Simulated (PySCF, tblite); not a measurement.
# C₂H₉BNO₉PSn, a fragment of a glass network (chain of 3): infrared bands, NMR shifts and interaction energy, part 4 of 4

tblite 0.8.0 and PySCF 2.14.0. Atoms count from 0, parts from 1. The steps go on from the part before.

## 8. Nuclear shieldings: minimum 2 of the search, PBE0/def2-SVP+pcSseg-1

The job: settings as JSON, then the geometry in Å.

```
{"job": {"kind": "nmr", "xc": "PBE0", "basis": {"default": "pcSseg-1", "Sn": "def2-SVP"}, "pop": false}, "charge": 0, "multiplicity": 1, "parts": [{"atoms": "0-17", "charge": 0, "multiplicity": 1}, {"atoms": "18-23", "charge": 0, "multiplicity": 1}]}
O     -0.208885     0.276834    -1.385500
P     -0.677405     1.450707    -0.629008
O     -2.077006     1.333090     0.074015
O     -0.908311     2.752431    -1.490830
O      0.351770     1.860021     0.489614
Sn     1.627977     0.422514     0.949585
O      2.672222    -0.041252    -0.512736
O      2.719198     1.005508     2.318232
O      0.645085    -1.133373     1.443281
B     -0.612669    -1.551888     1.631429
O     -0.881596    -2.874470     1.727297
O     -1.676010    -0.689245     1.777782
H     -2.018124     0.581369     0.689037
H     -0.307233     2.755416    -2.232767
H      2.126360    -0.334893    -1.258238
H      2.199891     1.388748     3.047016
H     -0.119557    -3.442811     1.621975
H     -2.484456    -1.176128     1.950208
C     -2.143310     2.687309     3.095149
C     -0.826409     2.184366     3.323999
N      0.233946     1.793742     3.508081
H     -2.876957     2.026148     3.554398
H     -2.234596     3.688019     3.517110
H     -2.313493     2.727595     2.018610
```

With the program's defaults for keys left out, this is: GIAO PBE0/pcSseg-1 Sn:def2-SVP NMR shielding, scalar relativity only through core potentials, gas phase.

Output:

```text
coarse grid: 103968 points
cycle   1  E = -1389.3172625994  dE = -1.706e+01  |g| = 3.460e+00  |ddm| = 1.045e+01
cycle   2  E = -1251.4629208502  dE =  1.379e+02  |g| = 1.720e+01  |ddm| = 5.527e+01
cycle   3  E = -1392.5234285366  dE = -1.411e+02  |g| = 1.784e+00  |ddm| = 5.451e+01
cycle   4  E = -1392.8034566629  dE = -2.800e-01  |g| = 1.237e+00  |ddm| = 1.681e+00
cycle   5  E = -1393.0814398536  dE = -2.780e-01  |g| = 3.425e-01  |ddm| = 8.783e-01
cycle   6  E = -1393.0955972916  dE = -1.416e-02  |g| = 2.190e-01  |ddm| = 3.336e-01
cycle   7  E = -1393.1055141128  dE = -9.917e-03  |g| = 6.550e-02  |ddm| = 1.684e-01
cycle   8  E = -1393.1061950587  dE = -6.809e-04  |g| = 2.861e-02  |ddm| = 5.775e-02
cycle   9  E = -1393.1063432323  dE = -1.482e-04  |g| = 3.640e-03  |ddm| = 2.272e-02
cycle  10  E = -1393.1063446855  dE = -1.453e-06  |g| = 2.541e-03  |ddm| = 4.128e-03
final grid: 219808 points
cycle  11  E = -1393.1064043360  dE =  2.670e-06  |g| = 4.756e-03  |ddm| = 5.124e-03
cycle  12  E = -1393.1063933743  dE =  1.096e-05  |g| = 9.173e-03  |ddm| = 8.414e-03
cycle  13  E = -1393.1064083378  dE = -1.496e-05  |g| = 4.014e-04  |ddm| = 5.578e-03
cycle  14  E = -1393.1064083667  dE = -2.889e-08  |g| = 7.032e-05  |ddm| = 2.496e-04
cycle  15  E = -1393.1064083676  dE = -9.045e-10  |g| = 2.456e-05  |ddm| = 5.401e-05
converged SCF energy = -1393.1064083676

GIAO shielding tensors (ppm)
atom      isotropic    diamagn.    paramagn.     s11        s22        s33       span
  0 O      168.148     408.303    -240.154    130.344    159.789    214.313     83.969
  1 P      313.921     974.517    -660.596    253.884    268.163    419.716    165.831
  2 O      219.236     399.106    -179.871    189.503    201.165    267.039     77.536
  3 O      236.793     389.672    -152.879    200.716    207.274    302.390    101.674
  4 O      179.190     411.457    -232.266    126.163    170.506    240.903    114.740
  5 Sn         nan         nan         nan        nan        nan        nan        nan
  6 O      313.451     391.568     -78.117    291.596    313.334    335.422     43.826
  7 O      307.609     389.681     -82.072    272.867    311.868    338.093     65.226
  8 O      242.785     406.124    -163.339    181.015    264.940    282.401    101.386
  9 B       84.047     199.334    -115.286     74.133     85.171     92.839     18.706
 10 O      240.202     388.237    -148.035    166.845    255.987    297.773    130.928
 11 O      253.001     398.545    -145.545    201.102    264.022    293.879     92.777
 12 H       23.900      39.504     -15.604     11.121     17.451     43.129     32.008
 13 H       28.848      32.576      -3.728     20.689     24.619     41.236     20.547
 14 H       29.332      35.060      -5.728     17.839     26.684     43.472     25.633
 15 H       28.514      32.004      -3.490     15.165     25.591     44.786     29.621
 16 H       27.940      33.864      -5.923     20.510     24.591     38.720     18.211
 17 H       28.218      34.453      -6.236     20.131     24.386     40.135     20.004
 18 C      185.663     251.957     -66.294    176.602    180.668    199.718     23.117
 19 C       59.541     267.005    -207.464    -56.351    -49.296    284.268    340.619
 20 N       -8.408     342.240    -350.648   -170.403   -161.390    306.570    476.974
 21 H       29.916      27.691       2.226     25.433     27.673     36.643     11.210
 22 H       29.720      22.304       7.415     24.566     26.536     38.056     13.490
 23 H       28.590      33.718      -5.128     21.671     28.648     35.452     13.781

== part 1 alone, relaxed ==
coarse grid: 81072 points
cycle   1  E = -1257.4797527874  dE = -1.808e+01  |g| = 3.153e+00  |ddm| = 9.942e+00
cycle   2  E = -1208.1199542386  dE =  4.936e+01  |g| = 1.325e+01  |ddm| = 2.928e+01
cycle   3  E = -1260.0787580810  dE = -5.196e+01  |g| = 1.496e+00  |ddm| = 2.780e+01
cycle   4  E = -1260.3031775770  dE = -2.244e-01  |g| = 1.065e+00  |ddm| = 1.580e+00
cycle   5  E = -1260.5066081699  dE = -2.034e-01  |g| = 1.777e-01  |ddm| = 7.530e-01
cycle   6  E = -1260.5121926049  dE = -5.584e-03  |g| = 1.207e-01  |ddm| = 2.518e-01
cycle   7  E = -1260.5146559976  dE = -2.463e-03  |g| = 2.956e-02  |ddm| = 9.459e-02
cycle   8  E = -1260.5147924275  dE = -1.364e-04  |g| = 1.080e-02  |ddm| = 2.434e-02
cycle   9  E = -1260.5148096015  dE = -1.717e-05  |g| = 4.114e-03  |ddm| = 8.369e-03
cycle  10  E = -1260.5148125405  dE = -2.939e-06  |g| = 8.849e-04  |ddm| = 3.154e-03
final grid: 170288 points
cycle  11  E = -1260.5150521041  dE =  1.428e-07  |g| = 1.606e-03  |ddm| = 2.625e-03
cycle  12  E = -1260.5150509998  dE =  1.104e-06  |g| = 2.970e-03  |ddm| = 2.668e-03
cycle  13  E = -1260.5150525481  dE = -1.548e-06  |g| = 1.988e-04  |ddm| = 1.792e-03
cycle  14  E = -1260.5150525551  dE = -6.944e-09  |g| = 3.390e-05  |ddm| = 1.364e-04
cycle  15  E = -1260.5150525553  dE = -1.978e-10  |g| = 6.421e-06  |ddm| = 2.607e-05
converged SCF energy = -1260.5150525553

GIAO shielding tensors (ppm)
atom      isotropic    diamagn.    paramagn.     s11        s22        s33       span
  0 O      158.060     405.423    -247.363    110.883    163.029    200.267     89.384
  1 P      311.998     970.345    -658.348    258.603    262.826    414.564    155.960
  2 O      220.899     395.240    -174.341    190.475    197.894    274.329     83.854
  3 O      241.199     386.268    -145.069    200.566    226.641    296.390     95.824
  4 O      191.044     404.302    -213.258    118.867    188.372    265.895    147.028
  5 Sn         nan         nan         nan        nan        nan        nan        nan
  6 O      306.504     388.333     -81.829    277.667    309.962    331.882     54.214
  7 O      329.256     387.217     -57.961    309.651    331.373    346.745     37.094
  8 O      247.550     400.700    -153.150    187.018    271.298    284.334     97.315
  9 B       83.815     195.447    -111.632     76.602     84.829     90.015     13.413
 10 O      240.791     385.547    -144.756    167.899    257.661    296.812    128.913
 11 O      255.797     393.233    -137.436    201.866    265.856    299.669     97.804
 12 H       24.808      35.066     -10.257     10.920     20.757     42.748     31.828
 13 H       28.861      28.450       0.411     20.829     23.562     42.193     21.364
 14 H       29.238      31.927      -2.689     17.946     26.521     43.246     25.300
 15 H       30.184      31.542      -1.358     19.249     25.229     46.074     26.825
 16 H       27.927      31.749      -3.822     20.544     24.752     38.484     17.940
 17 H       28.225      31.178      -2.953     19.992     24.181     40.501     20.509

== part 2 alone, relaxed ==
coarse grid: 5096 points
cycle   1  E = -132.5189481501  dE =  2.821e-01  |g| = 4.011e-01  |ddm| = 2.137e+00
cycle   2  E = -132.3928272081  dE =  1.261e-01  |g| = 8.652e-01  |ddm| = 1.013e+00
cycle   3  E = -132.5591292370  dE = -1.663e-01  |g| = 7.310e-02  |ddm| = 6.487e-01
cycle   4  E = -132.5603549267  dE = -1.226e-03  |g| = 2.292e-02  |ddm| = 6.605e-02
cycle   5  E = -132.5604763240  dE = -1.214e-04  |g| = 3.748e-03  |ddm| = 1.823e-02
cycle   6  E = -132.5604795729  dE = -3.249e-06  |g| = 7.321e-04  |ddm| = 3.119e-03
final grid: 49528 points
cycle   7  E = -132.5768128754  dE = -1.097e-05  |g| = 4.581e-03  |ddm| = 1.350e-02
cycle   8  E = -132.5768132915  dE = -4.161e-07  |g| = 4.450e-03  |ddm| = 6.360e-03
cycle   9  E = -132.5768180383  dE = -4.747e-06  |g| = 4.197e-04  |ddm| = 2.876e-03
cycle  10  E = -132.5768180699  dE = -3.160e-08  |g| = 2.037e-04  |ddm| = 4.071e-04
cycle  11  E = -132.5768180781  dE = -8.190e-09  |g| = 4.496e-05  |ddm| = 1.349e-04
cycle  12  E = -132.5768180785  dE = -4.723e-10  |g| = 3.878e-06  |ddm| = 2.954e-05
converged SCF energy = -132.5768180785

GIAO shielding tensors (ppm)
atom      isotropic    diamagn.    paramagn.     s11        s22        s33       span
  0 C      186.268     249.546     -63.278    179.842    179.885    199.078     19.236
  1 C       66.774     260.820    -194.047    -45.941    -45.938    292.199    338.140
  2 N      -31.973     339.800    -371.773   -203.574   -203.522    311.176    514.750
  3 H       29.796      28.301       1.495     25.202     27.740     36.445     11.242
  4 H       29.795      28.303       1.493     25.204     27.738     36.443     11.239
  5 H       29.798      28.304       1.494     25.204     27.744     36.447     11.243
```

It took 3.7 min on 1 thread of Arm Neoverse V2, shared host; peak memory 1.9 GiB.

In short: δ C19 127.4, C18 1.3, O0 167.9, O4 156.9, H12 7.82, H16 3.78 ppm.

## 9. Side by side

Energies in kcal/mol, with wall time:

```tsv
run	counterpoise	BSSE	electrostatic	Pauli	orbital	dispersion	time
PBE0-D3(BJ)/def2-SVP	-14.98	4.66	-17.80	14.89	-12.94	-3.80	2.7 min
OLYP/6-31G* Sn:def2-SVP	-2.37	5.09	-17.38	22.57	-12.64	–	2.9 min
minimum 2 of the search, PBE0-D3(BJ)/def2-SVP	-11.60	4.44	-12.85	10.92	-10.21	-3.90	2.1 min
```

## 10. Outcome

This closing draws on all 4 parts.

```
                                                   quantity                                                        value
                                  binding energy (GFN2-xTB)                                              -16.31 kcal/mol
                  strongest single infrared mode (GFN2-xTB)                                                    1312 cm⁻¹
            13C shifts against TMS (PBE0/def2-SVP+pcSseg-1)                                               127.6, 1.6 ppm
             1H shifts against TMS (PBE0/def2-SVP+pcSseg-1)     6.30, 4.09, 3.87, 3.59, 3.26, 3.04, 1.84, 1.73, 1.60 ppm
            17O shifts against H2O (PBE0/def2-SVP+pcSseg-1)  151.8, 130.4, 118.9, 98.1, 96.2, 96.1, 84.9, 25.9, 12.5 ppm
          31P shifts against H3PO4 (PBE0/def2-SVP+pcSseg-1)                                                     -3.9 ppm
       11B shifts against BF3·OEt2 (PBE0/def2-SVP+pcSseg-1)                                                     16.4 ppm
            15N shifts against NH3 (PBE0/def2-SVP+pcSseg-1)                                                    269.9 ppm
                            largest proton shift on binding                                               H22, +2.17 ppm
    interaction energy, counterpoise (PBE0-D3(BJ)/def2-SVP)                                              -14.98 kcal/mol
                                        superposition error                                                4.66 kcal/mol
                          binding energy (with deformation)                                               -5.75 kcal/mol
            ΔG of binding, 298 K, 1 atm (xTB thermal terms)                                                +6.5 kcal/mol
range of the interaction energy over the runs of this table                                     -14.98 to -2.37 kcal/mol
```

In the structure that the search hands on, at its xTB geometry, the leading contact, judged by the atoms' radii, is H14···N20 (hydrogen bond, 1.96 Å). Further contacts there: H22···O0 (weak hydrogen bond, 2.14 Å), Sn5···N20 (tetrel bond, 3.21 Å). No mode is imaginary at GFN2-xTB; the softest lies at 14 cm⁻¹. At PBE0/def2-SVP+pcSseg-1: The widest tensor belongs to N20: span 465 ppm, with a paramagnetic part of -345 ppm. On binding (GIAO PBE0/pcSseg-1 Sn:def2-SVP NMR shielding, core potentials from Rb on, gas phase), H22 moves most among the protons, 2.17 ppm downfield. Of the attraction, electrostatic 52 %, orbital 37 %, dispersion 11 %; Pauli repulsion takes back 14.89 kcal/mol. The terms sum to the uncorrected energy, so the orbital term holds the superposition error. With harmonic xTB thermal terms the free energy of binding in the gas phase is about +6.5 kcal/mol; soft modes make that rough. It rests on this geometry; another minimum binds 3.68 kcal/mol more strongly at the same level. The geometry is that of tight binding, not a minimum at this level, so the binding values are rough. The interaction energy runs from -14.98 (PBE0-D3(BJ)/def2-SVP) to -2.37 kcal/mol (OLYP/6-31G* Sn:def2-SVP). Some runs hold a dispersion term and some don't. Tight-binding geometries are rough for metal atoms; that holds for every run here that uses one unrelaxed. Outside the core-level steps, atoms from Rb on carry core potentials, lighter ones are non-relativistic, and spin-orbit coupling is left out. Spin-orbit coupling is left out, which matters for shieldings and couplings at and beside the heavy atoms. A capped cluster stands for the solid here, so long-range fields and strain are missing, and bands or shifts of the capping hydrogens have no counterpart in it.
